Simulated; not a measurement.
# MgMnSnRu: random occupations of a lattice, part 2 of 3

The task, for MgMnSnRu: place the elements on a lattice in several ways and compare the relaxed cells.

DFT PBE, scalar-relativistic, plane waves, PAW. The steps go on from the part before.

**4. The output, continued: elements placed on the hcp lattice with like neighbours**

Output, continued:

```text
Free energy (F): -88625.786440 eV
Harris-Foulkes:  -88625.786440 eV  (|F-HF|=6.07e-9)
Internal energy: -88625.716790 eV  (E = F + TS)
E sigma→0 (E₀):  -88625.751615 eV
Entropy (-TS):   -0.069650 eV (-3.482 meV/atom)
Fermi energy:    13.203052 eV
--- Per-component energies (eV) ---
  E_band       = -3962.870611
  E_kinetic    = 5411.490374
  E_local      = -32380.242837  (includes V_loc(G=0)·N_el)
  E_nonlocal   = 3272.939327
  E_hartree    = 13437.727237
  E_xc         = -3572.546433
  E_vxc        = -2583.584560  (∫ρ·V_xc dr)
  E_paw        = -45974.764656  (= ΣΔE_a)
  E_vpaw       = -4558.922166  (= ΣTr[D̂ρ^β])
  E_aug_tail   = -0.000963  (compensation charges beyond the density's cutoff)
  E_ewald      = -28820.318838
  E_smearing   = -0.069650  (= −TS)
  E_closure    = -0.000000  (closes the sum)
  Σ components = -88625.786440   (vs F -88625.786440, Δ=0.00e0)
--- Forces (eV/Å), atoms counted from 1 ---
  atom   1  Mg     0.00253264     0.00621377    -0.00315148
  atom   2  Mg     0.00133564     0.00481037     0.00248935
  atom   3  Mg     0.00872654    -0.00939215     0.00393467
  atom   4  Mg    -0.00079528    -0.00993220     0.00937441
  atom   5  Mg     0.00876165     0.00602764    -0.00080940
  atom   6  Mn    -0.00415751    -0.00350491     0.00463965
  atom   7  Mn     0.00036071     0.00119329     0.00011516
  atom   8  Mn     0.00013508     0.00672718    -0.00196876
  atom   9  Mn     0.01117360    -0.00732963     0.01224818
  atom  10  Mn    -0.00693053     0.00809696    -0.02016926
  atom  11  Ru     0.00552771    -0.00525441    -0.01477041
  atom  12  Ru     0.00593821     0.02108937     0.00725432
  atom  13  Ru     0.01281636    -0.00340950    -0.00530908
  atom  14  Ru    -0.00681619     0.00402269     0.00657535
  atom  15  Ru     0.00087760     0.00864890    -0.00144861
  atom  16  Sn    -0.01248716     0.00742444     0.00399711
  atom  17  Sn    -0.00642631    -0.00666514    -0.00278665
  atom  18  Sn    -0.00441098    -0.00892707     0.00029084
  atom  19  Sn    -0.00936078    -0.02201295     0.00156485
  atom  20  Sn    -0.00679555     0.00217923    -0.00208191
  max |Σ_I F_I| component: 1.17e-5 eV/Å
--- Stress (GPa, compression-positive) ---
        0.160560       0.010821      -0.016785
        0.010821       0.066855      -0.035101
       -0.016785      -0.035101       0.034317
  P = ⅓ Tr σ = 0.0872 GPa (0.872 kbar)
--- Band table (eV; the first three rows and the last of 8) ---
  k-point 0 ↑: bands = ["-67.4826", "-64.1509", "-64.1051", "-64.0248", "-63.8767", "-62.4667", "-62.2615", "-62.2596", "-62.0725", "-61.9250", "-58.9042", "-58.8536", "-58.7778", "-58.7196", "-58.6181", "-36.3188", "-36.2538", "-36.1233", "-33.0469", "-33.0213", "-32.9830", "-32.9148", "-32.8887", "-32.8875", "-32.8308", "-32.8262", "-32.8160", "-32.7280", "-32.7072", "-32.6623", "-29.2478", "-29.2338", "-29.1905", "-29.0466", "-29.0390", "-29.0334", "-29.0165", "-29.0014", "-28.9944", "-28.9898", "-28.9574", "-28.9480", "-28.9245", "-28.9165", "-28.8596", "-28.8481", "-28.8326", "-28.8284", "-28.8080", "-28.8062", "-28.7838", "-28.7677", "-28.7346", "-28.7234", "-28.7148", "-28.6885", "-28.6704", "-28.6439", "-28.6004", "-28.5281", "-8.2343", "-8.2175", "-8.2065", "-8.1941", "-8.1749", "-8.1562", "-8.1346", "-8.1329", "-8.1140", "-8.0976", "-8.0892", "-8.0851", "-8.0736", "-8.0625", "-8.0427", "-8.0309", "-8.0054", "-8.0034", "-8.0017", "-7.9947", "-7.9857", "-7.9739", "-7.9626", "-7.9472", "-7.9260", "3.5835", "4.8831", "5.1748", "5.5609", "6.1315", "7.5485", "8.2553", "8.5698", "8.6814", "8.9764", "9.2541", "9.4475", "9.5662", "9.6196", "9.7842", "9.8915", "10.1044", "10.1658", "10.2507", "10.3888", "10.4711", "10.6098", "10.6587", "10.7372", "10.8166", "10.9362", "11.0357", "11.1656", "11.2434", "11.3659", "11.4354", "11.5513", "11.6973", "11.7759", "11.7992", "11.8945", "12.0029", "12.1263", "12.2199", "12.3134", "12.3978", "12.4308", "12.5261", "12.6347", "12.7778", "13.0450", "13.0981", "13.2657", "13.4529", "13.6248", "13.7448", "13.8753", "14.0266", "14.0980", "14.2260", "14.3017", "14.3583", "14.4455", "14.5365", "14.5810", "14.6739", "14.7554", "14.8211", "14.9301", "14.9975", "15.0986", "15.2019", "15.2946", "15.4193", "15.5611", "15.7294", "16.0215", "16.1662", "16.2340", "16.5009", "16.6609", "16.8915", "17.1637", "17.4538", "17.5364", "17.8223", "17.9822", "18.2387", "18.5695", "18.8403", "18.9810", "19.2577", "19.3997", "19.5132", "19.8775", "20.2201", "20.4357"]
  k-point 1 ↑: bands = ["-67.4826", "-64.1509", "-64.1051", "-64.0248", "-63.8767", "-62.4667", "-62.2615", "-62.2596", "-62.0725", "-61.9250", "-58.9042", "-58.8536", "-58.7778", "-58.7196", "-58.6181", "-36.3188", "-36.2538", "-36.1233", "-33.0469", "-33.0214", "-32.9830", "-32.9148", "-32.8887", "-32.8875", "-32.8309", "-32.8262", "-32.8160", "-32.7280", "-32.7072", "-32.6623", "-29.2478", "-29.2338", "-29.1905", "-29.0466", "-29.0388", "-29.0336", "-29.0163", "-29.0016", "-28.9944", "-28.9897", "-28.9574", "-28.9481", "-28.9244", "-28.9167", "-28.8596", "-28.8480", "-28.8335", "-28.8277", "-28.8080", "-28.8060", "-28.7837", "-28.7679", "-28.7346", "-28.7235", "-28.7148", "-28.6884", "-28.6705", "-28.6439", "-28.6004", "-28.5281", "-8.2343", "-8.2176", "-8.2064", "-8.1949", "-8.1742", "-8.1562", "-8.1351", "-8.1325", "-8.1132", "-8.0982", "-8.0894", "-8.0836", "-8.0749", "-8.0630", "-8.0426", "-8.0304", "-8.0068", "-8.0034", "-8.0008", "-7.9942", "-7.9857", "-7.9739", "-7.9628", "-7.9473", "-7.9261", "3.6843", "4.6167", "5.0704", "5.7951", "6.1167", "7.8912", "8.1164", "8.5525", "8.7119", "8.9580", "9.2706", "9.3827", "9.5349", "9.6931", "9.8157", "9.9839", "10.0299", "10.1559", "10.2381", "10.3557", "10.4132", "10.6252", "10.6961", "10.7587", "10.8515", "10.8948", "11.0238", "11.1001", "11.1827", "11.3202", "11.3853", "11.5749", "11.6361", "11.6982", "11.7706", "11.9503", "12.0177", "12.1683", "12.2236", "12.2762", "12.3963", "12.4580", "12.4809", "12.6738", "12.7904", "12.9265", "13.0406", "13.3321", "13.4433", "13.5770", "13.7405", "13.7833", "13.9551", "14.1527", "14.2118", "14.2511", "14.4093", "14.4609", "14.5689", "14.6061", "14.6973", "14.7289", "14.8023", "14.8816", "14.9729", "15.0807", "15.1264", "15.3072", "15.4939", "15.6390", "15.7109", "15.9618", "16.1861", "16.3580", "16.7132", "16.7779", "17.1478", "17.3114", "17.5977", "17.6653", "18.0113", "18.1905", "18.3711", "18.6321", "18.8772", "19.0396", "19.1993", "19.4879", "19.6558", "19.7523", "20.1357", "20.2844"]
  k-point 2 ↑: bands = ["-67.4826", "-64.1509", "-64.1051", "-64.0248", "-63.8767", "-62.4667", "-62.2615", "-62.2596", "-62.0725", "-61.9250", "-58.9042", "-58.8536", "-58.7778", "-58.7196", "-58.6181", "-36.3188", "-36.2538", "-36.1233", "-33.0469", "-33.0213", "-32.9830", "-32.9148", "-32.8887", "-32.8875", "-32.8308", "-32.8262", "-32.8160", "-32.7280", "-32.7072", "-32.6623", "-29.2478", "-29.2338", "-29.1905", "-29.0465", "-29.0390", "-29.0334", "-29.0164", "-29.0015", "-28.9943", "-28.9898", "-28.9573", "-28.9483", "-28.9247", "-28.9164", "-28.8596", "-28.8482", "-28.8326", "-28.8279", "-28.8081", "-28.8065", "-28.7836", "-28.7679", "-28.7347", "-28.7234", "-28.7152", "-28.6886", "-28.6705", "-28.6425", "-28.6012", "-28.5281", "-8.2343", "-8.2176", "-8.2064", "-8.1949", "-8.1741", "-8.1562", "-8.1352", "-8.1325", "-8.1132", "-8.0983", "-8.0890", "-8.0839", "-8.0749", "-8.0630", "-8.0426", "-8.0304", "-8.0068", "-8.0034", "-8.0008", "-7.9941", "-7.9857", "-7.9740", "-7.9628", "-7.9473", "-7.9260", "3.7150", "4.5689", "5.1068", "5.7431", "6.0798", "7.6991", "8.3014", "8.5883", "8.8228", "9.0885", "9.2838", "9.4598", "9.6009", "9.7212", "9.8326", "9.9252", "10.0491", "10.1028", "10.1794", "10.2948", "10.4275", "10.5764", "10.6139", "10.7323", "10.8719", "10.9626", "11.0222", "11.0967", "11.2155", "11.2951", "11.4143", "11.4890", "11.5644", "11.6708", "11.8017", "11.9021", "11.9946", "12.1662", "12.1952", "12.2401", "12.3470", "12.4074", "12.6191", "12.7297", "12.8535", "13.0214", "13.0863", "13.1988", "13.3526", "13.5639", "13.7279", "13.8490", "13.9672", "14.0857", "14.1688", "14.2582", "14.3519", "14.4928", "14.5559", "14.6065", "14.6363", "14.7107", "14.8084", "14.8606", "14.9937", "15.1050", "15.1932", "15.2784", "15.3864", "15.6337", "15.6846", "15.8764", "15.9586", "16.1888", "16.5367", "16.9261", "17.1389", "17.3674", "17.6347", "17.9677", "18.2099", "18.4198", "18.5265", "18.7244", "18.9386", "19.0756", "19.3708", "19.5633", "19.7561", "20.0638", "20.1568", "20.5705"]
  k-point 3 ↓: bands = ["-67.8765", "-67.6137", "-67.6068", "-67.4120", "-64.3488", "-62.4605", "-62.2605", "-62.2568", "-62.0704", "-61.9226", "-58.9837", "-58.9367", "-58.7725", "-58.7472", "-58.7262", "-36.7162", "-36.6226", "-36.5384", "-36.4415", "-36.4235", "-36.3685", "-36.3493", "-36.2977", "-36.2813", "-36.2571", "-36.2001", "-36.0460", "-33.1802", "-33.1517", "-33.1237", "-29.2401", "-29.2275", "-29.1856", "-29.1057", "-29.0490", "-29.0383", "-29.0335", "-29.0315", "-29.0284", "-29.0117", "-29.0004", "-28.9886", "-28.9712", "-28.9681", "-28.9182", "-28.8913", "-28.8551", "-28.8532", "-28.8403", "-28.8335", "-28.8135", "-28.7895", "-28.7834", "-28.7427", "-28.7280", "-28.7190", "-28.6973", "-28.6723", "-28.6358", "-28.5958", "-8.2313", "-8.2139", "-8.2002", "-8.1896", "-8.1727", "-8.1505", "-8.1285", "-8.1254", "-8.1070", "-8.0915", "-8.0829", "-8.0785", "-8.0674", "-8.0566", "-8.0374", "-8.0281", "-8.0002", "-7.9981", "-7.9966", "-7.9927", "-7.9842", "-7.9699", "-7.9597", "-7.9453", "-7.9235", "3.5945", "4.8203", "5.2025", "5.4306", "5.9115", "7.8815", "8.0491", "8.3352", "8.5745", "8.8889", "8.9985", "9.1654", "9.2994", "9.4457", "9.5834", "9.6290", "9.7251", "9.7883", "9.8250", "10.0123", "10.1098", "10.1983", "10.2313", "10.2689", "10.3685", "10.3858", "10.5505", "10.5919", "10.6472", "10.7116", "10.7797", "10.8473", "10.8881", "11.0063", "11.0215", "11.1836", "11.2943", "11.4402", "11.4752", "11.5569", "11.6072", "11.6637", "11.7350", "11.8090", "11.8965", "12.0010", "12.0733", "12.1825", "12.2566", "12.3776", "12.4516", "12.5002", "12.5777", "12.6645", "12.7063", "12.8678", "12.9533", "13.1222", "13.2726", "13.4845", "13.6858", "13.8225", "14.0312", "14.1409", "14.2592", "14.3807", "14.5570", "14.7554", "14.9045", "15.1071", "15.2967", "15.4123", "15.5060", "15.7853", "15.9737", "16.2861", "16.5428", "17.0001", "17.3407", "17.6544", "17.8014", "18.0370", "18.3897", "18.5907", "18.7803", "18.9066", "19.2249", "19.3152", "19.5965", "19.7513", "20.0621", "20.1262"]
--- Relaxed structure (19 steps of the walk, 18 accepted, 1 SCFs on fresh bases) ---
  F+E_penalty+E_count = -88625.78643957 eV   max|allowed force component| = 2.201e-2 eV/Å   (the final SCF, on the basis selected at the relaxed cell)
  cell:  # Å, volume = 360.9059 Å³
    - [4.591876796145997, -1.8483571574942592, -4.430054206375511]
    - [4.714361578568702, -2.4865642359323905, 4.890323402768406]
    - [-2.0696567434757376, -7.400653113255016, 0.4990213218953461]
  atoms:
    - { symbol: Mg, position: [0.12008952973167641, 0.4318109041213911, 0.6588974706996008] }
    - { symbol: Mg, position: [0.5444879222200905, 0.776400860586868, 0.971475185904345] }
    - { symbol: Mg, position: [0.33872624960528663, 0.11886452197131857, 0.37193427068846385] }
    - { symbol: Mg, position: [0.4809872465463245, 0.1885302215281065, 0.9982912654397943] }
    - { symbol: Mg, position: [0.2630568669500011, 0.027220582693050555, 0.746169545582469] }
    - { symbol: Mn, position: [0.7232582154538553, 0.8395668489360177, 0.6440927240427684] }
    - { symbol: Mn, position: [0.4397439267220462, 0.7537417638743361, 0.3404267074619104] }
    - { symbol: Mn, position: [0.12077433619913158, 0.558858785707711, 0.2771571933539847] }
    - { symbol: Mn, position: [0.43038315312024256, 0.6564260430980445, 0.6573085578948438] }
    - { symbol: Mn, position: [0.5504605744877501, 0.3183496588843916, 0.6450804257693974] }
    - { symbol: Ru, position: [0.8237968381503236, 0.06370694836609347, 0.8510355725455417] }
    - { symbol: Ru, position: [0.10409485394545415, 0.8138523379918261, 0.5011557517931161] }
    - { symbol: Ru, position: [0.7808249038917358, 0.5664668628447707, 0.4742850978103032] }
    - { symbol: Ru, position: [0.18324405793942422, 0.9112913984964925, 0.11508984291342028] }
    - { symbol: Ru, position: [0.7429568640534738, 0.47561171400605756, 0.847144330485757] }
    - { symbol: Sn, position: [0.9049434132243335, 0.17936693677004723, 0.4954762674502894] }
    - { symbol: Sn, position: [0.027605594744904233, 0.27060376943660536, 1.0555134428521113] }
    - { symbol: Sn, position: [0.8022072228951583, 0.8974155118781006, 0.23787007508757022] }
    - { symbol: Sn, position: [1.042933663806131, 0.711831099456848, 0.8866496057143175] }
    - { symbol: Sn, position: [0.584962701212658, 0.43273222075191986, 0.22645410530999585] }
--- Löwdin populations: 20 sites ---
  site symbol       q [e]    m [muB]
     0     Mg      8.8790     0.0143
     1     Mg      8.8655    -0.0018
     2     Mg      8.8950     0.0278
     3     Mg      8.8437     0.0064
     4     Mg      8.9341     0.0214
     5     Mn     14.5100    -3.4430
     6     Mn     14.6122    -3.1882
     7     Mn     14.3819    -3.9497
     8     Mn     14.7580     3.1300
     9     Mn     14.6755    -3.5695
    10     Ru     16.4681    -0.1253
    11     Ru     16.4502    -0.1018
    12     Ru     16.3445    -0.1006
    13     Ru     16.5366    -0.0485
    14     Ru     16.4500     0.0729
    15     Sn     14.5807     0.0191
    16     Sn     14.4555     0.0749
    17     Sn     14.3903     0.1053
    18     Sn     14.5409     0.0231
    19     Sn     14.7926     0.0520
  spilling = 0.009584 (of n_electrons = 275.000000)
```

Wall time 6.2 min (4 threads of Intel Xeon 6975P-C (Granite Rapids), shared host); peak memory 1.8 GiB.

The steps of the relaxation:

| step | energy from step 1 (eV/cell) | largest force component (eV/Å) | pressure (GPa) | volume (Å³) |
| --- | --- | --- | --- | --- |
| 1 | 0.0000 | 2.2535 | -7.98 | 381.00 |
| 2 | -2.7566 | 0.8081 | -2.07 | 349.54 |
| 3 | -3.6095 | 0.3846 | 2.53 | 336.09 |
| 4 | -3.8652 | 0.3411 | 0.26 | 346.66 |
| 5 | -3.9256 | 0.2760 | 0.44 | 349.15 |
| 6 | -3.9644 | 0.0582 | -0.26 | 350.15 |
| 7 | -3.9734 | 0.0927 | 0.14 | 350.21 |
| 8 | -3.9872 | 0.0842 | 0.21 | 350.97 |
| 9 | -4.0271 | 0.1859 | 0.32 | 353.48 |
| 10 | -4.0740 | 0.3393 | 0.29 | 356.58 |
| 11 | -4.2260 | 0.3357 | -0.11 | 360.92 |
| 12 | -4.3390 | 0.3606 | 0.02 | 361.41 |
| 13 | -4.4573 | 0.2100 | 0.40 | 360.91 |
| 14 | -4.4875 | 0.2723 | 0.32 | 359.78 |
| 15 | -4.5692 | 0.1296 | -0.09 | 361.68 |
| 16x | -4.5491 | 0.3338 | 0.47 | 359.93 |
| 17 | -4.5998 | 0.0982 | 0.01 | 361.25 |
| 18 | -4.6029 | 0.0532 | -0.04 | 361.22 |
| 19 | -4.6049 | 0.0223 | 0.05 | 360.91 |
| 20 | -4.6056 | 0.0220 | 0.09 | 360.91 |

Step 1 is the start. Step 20 repeats the geometry before on a plane-wave basis chosen anew for that cell, so the energy can jump there without any move; the table keeps such jumps. 1 step was tried and not accepted (marked x).

| input's cell | before | after | change |
| --- | --- | --- | --- |
| a (Å) | 7.117 | 6.643 | -6.7 % |
| b (Å) | 7.117 | 7.233 | +1.6 % |
| c (Å) | 7.986 | 7.701 | -3.6 % |
| α (°) | 76.09 | 78.52 | +2.43° |
| β (°) | 76.09 | 87.80 | +11.71° |
| γ (°) | 85.46 | 84.53 | -0.93° |
| volume (Å³/atom) | 19.05 | 18.05 | -5.3 % |

Largest move: Mn9, 1.26 Å, apart from the change of the cell.

[end of part 2 of 3]
